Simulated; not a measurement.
**BaTiO3 (database structure): how the settings move a single-point run**

How sensitive is a single-point run of BaTiO3 (database structure) to its settings? A reference run comes first, then four runs with altered input.

The COD entry's cell or inner coordinates are ideal or old and differ from later refinements, so a difference from it is no clean test against experiment.

Program: an electronic-structure code. Level of theory: reference: DFT r2SCAN, plane waves, PAW, scalar-relativistic, no spin polarisation. These are calculated values, not measurements.

## 1. The starting structure

It takes space group Pm-3m (No. 221, cubic). Conventional cell: a = 4.009 Å, b = 4.009 Å, c = 4.009 Å, α = 90.00°, β = 90.00°, γ = 90.00°. Around Ba (site symmetry m-3m) lie 12 O at 2.83 Å. Ti (site symmetry m-3m) is surrounded by 6 O at 2.00 Å. O (site symmetry 4/mmm) has 2 Ti at 2.00 Å and 4 Ba at 2.83 Å as nearest neighbours.

Structure file:

```cif
data_structure
_symmetry_space_group_name_H-M 'P 1'
_symmetry_Int_Tables_number 1
_cell_length_a 5.6690
_cell_length_b 4.0086
_cell_length_c 5.6690
_cell_angle_alpha 90.000
_cell_angle_beta 90.000
_cell_angle_gamma 90.000
_cell_volume 128.83
loop_
_atom_site_label
_atom_site_type_symbol
_atom_site_fract_x
_atom_site_fract_y
_atom_site_fract_z
_atom_site_occupancy
Ba1 Ba 0.00000 0.00000 0.00000 1
Ba2 Ba 0.50000 0.00000 0.50000 1
Ti1 Ti 0.00000 0.50000 0.50000 1
Ti2 Ti 0.50000 0.50000 0.00000 1
O1 O 0.25000 0.50000 0.75000 1
O2 O 0.75000 0.50000 0.25000 1
O3 O 0.00000 0.00000 0.50000 1
O4 O 0.50000 0.00000 0.00000 1
O5 O 0.25000 0.50000 0.25000 1
O6 O 0.75000 0.50000 0.75000 1
```

## 2. Baseline

input.yaml

```yaml
crystal:
  lattice:
    - [4.00860868, 0.0, 4.00860868]
    - [0.0, 4.00860868, 0.0]
    - [4.00860868, 0.0, -4.00860868]
  atoms:
    - { symbol: Ba, position: [0.0, 0.0, 0.0] }
    - { symbol: Ba, position: [0.5, 0.0, 0.5] }
    - { symbol: Ti, position: [0.0, 0.5, 0.5] }
    - { symbol: Ti, position: [0.5, 0.5, 0.0] }
    - { symbol: O, position: [0.25, 0.5, 0.75] }
    - { symbol: O, position: [0.75, 0.5, 0.25] }
    - { symbol: O, position: [0.0, 0.0, 0.5] }
    - { symbol: O, position: [0.5, 0.0, 0.0] }
    - { symbol: O, position: [0.25, 0.5, 0.25] }
    - { symbol: O, position: [0.75, 0.5, 0.75] }
  symmetry: { tolerance: 0.0003 }
kpoints:
  mp_grid: { grid: [3, 5, 3], shift: [0, 0, 0] }
magnetization:
  spin_polarized: false
scf:
  occupations: { method: gaussian, width: 0.0133 }
hamiltonian:
  pseudopotentials: { kind: paw }
  xc: r2scan
basis:
  ecutwfc: 500
output:
  forces: true
  stress: true
  eigenvalues: true
```

The run is started by

```bash
$ dft run input.yaml --threads 1 --pin off --max-ram 2560MiB --backend cpu --events-out ev --progress --plain --runs-dir out
```

## 3. Variant: dr2_threshold 1.0e-08

Edit input.yaml of step 2 so:

```diff
@@ -23,2 +23,3 @@
   occupations: { method: gaussian, width: 0.0133 }
+  convergence: { dr2_threshold: 1.0e-08 }
 hamiltonian:
```

## 4. Variant: mp_grid.grid [4, 6, 4], dr2_threshold 1.0e-09

Edit input.yaml of step 2 so:

```diff
@@ -18,3 +18,3 @@
 kpoints:
-  mp_grid: { grid: [3, 5, 3], shift: [0, 0, 0] }
+  mp_grid: { grid: [4, 6, 4], shift: [0, 0, 0] }
 magnetization:
@@ -23,2 +23,3 @@
   occupations: { method: gaussian, width: 0.0133 }
+  convergence: { dr2_threshold: 1.0e-09 }
 hamiltonian:
```

## 5. Changing settings: scf.algorithm density_mixing

Edit input.yaml of step 2 so:

```diff
@@ -23,2 +23,3 @@
   occupations: { method: gaussian, width: 0.0133 }
+  algorithm: density_mixing
 hamiltonian:
```

## 6. A further run, with the input changed

Edit input.yaml of step 2 so:

```diff
@@ -22,3 +22,4 @@
 scf:
-  occupations: { method: gaussian, width: 0.0133 }
+  occupations: { method: fixed }
+  max_iter: 75
 hamiltonian:
```

(Steps that only read results are left out.)

Q: Predict the outcome of this session. Wanted: for each run, ending; energy change; pressure; gap; force.

**Answer**, as computed:

```
                                             run     ending       energy change  pressure (GPa)  gap (eV)  force (eV/Å)  cycles  time
                                       reference  converged                   0            -1.9      2.15          0.00       9  14 s
                        1: dr2_threshold 1.0e-08  converged        0.0 meV/atom            -1.9      2.15          0.00       9  14 s
2: mp_grid.grid [4, 6, 4], dr2_threshold 1.0e-09  converged       -0.7 meV/atom            -1.9      2.14          0.00      10  32 s
                 3: scf.algorithm density_mixing  converged        0.0 meV/atom            -1.9      2.15          0.00       9  13 s
     4: occupations.method fixed, width left out  converged  0.0 meV/atom (σ→0)            -1.9      2.15          0.00       8  13 s
```

Residual by cycle in the longest SCF loop of each run; runs are numbered as in the table. The quantity is the density residual dr2, in eV.

```
cycle  reference    run 1    run 2    run 3    run 4
    1      0.791    0.791    0.782    0.791    0.791
    2      0.102    0.102    0.102    0.102    0.101
    3     0.0118   0.0118   0.0117   0.0118   0.0116
    4    0.00212  0.00212  0.00211  0.00212  0.00193
    5     1.0e-4   1.0e-4   1.0e-4   1.0e-4   9.3e-5
    6     1.2e-5   1.2e-5   9.7e-6   1.2e-5   1.0e-5
    7     2.5e-6   2.5e-6   9.8e-7   2.5e-6   2.2e-6
    8     1.0e-7   1.0e-7   1.3e-7   1.0e-7   7.6e-8
    9    8.3e-10  8.2e-10   2.8e-9  8.3e-10        -
   10          -        -  1.2e-11        -        -
```

Of the variants the dearest is «mp_grid.grid [4, 6, 4], dr2_threshold 1.0e-09» (32 s), the cheapest «occupations.method fixed, width left out» (13 s), on a shared host. The gap of the reference lacks spin-orbit coupling, though the cell holds Ba.

The gaps are Kohn-Sham values of a semilocal functional, not quasiparticle or optical gaps. Such gaps usually fall short of the measured ones.

Cost: 5 timed runs behind this (inputs of 10 atoms) needed 13 to 32 s of wall time each (median 14 s), on one thread of Arm Neoverse V1. The machines were shared, so the times are rough. The program was a development build.
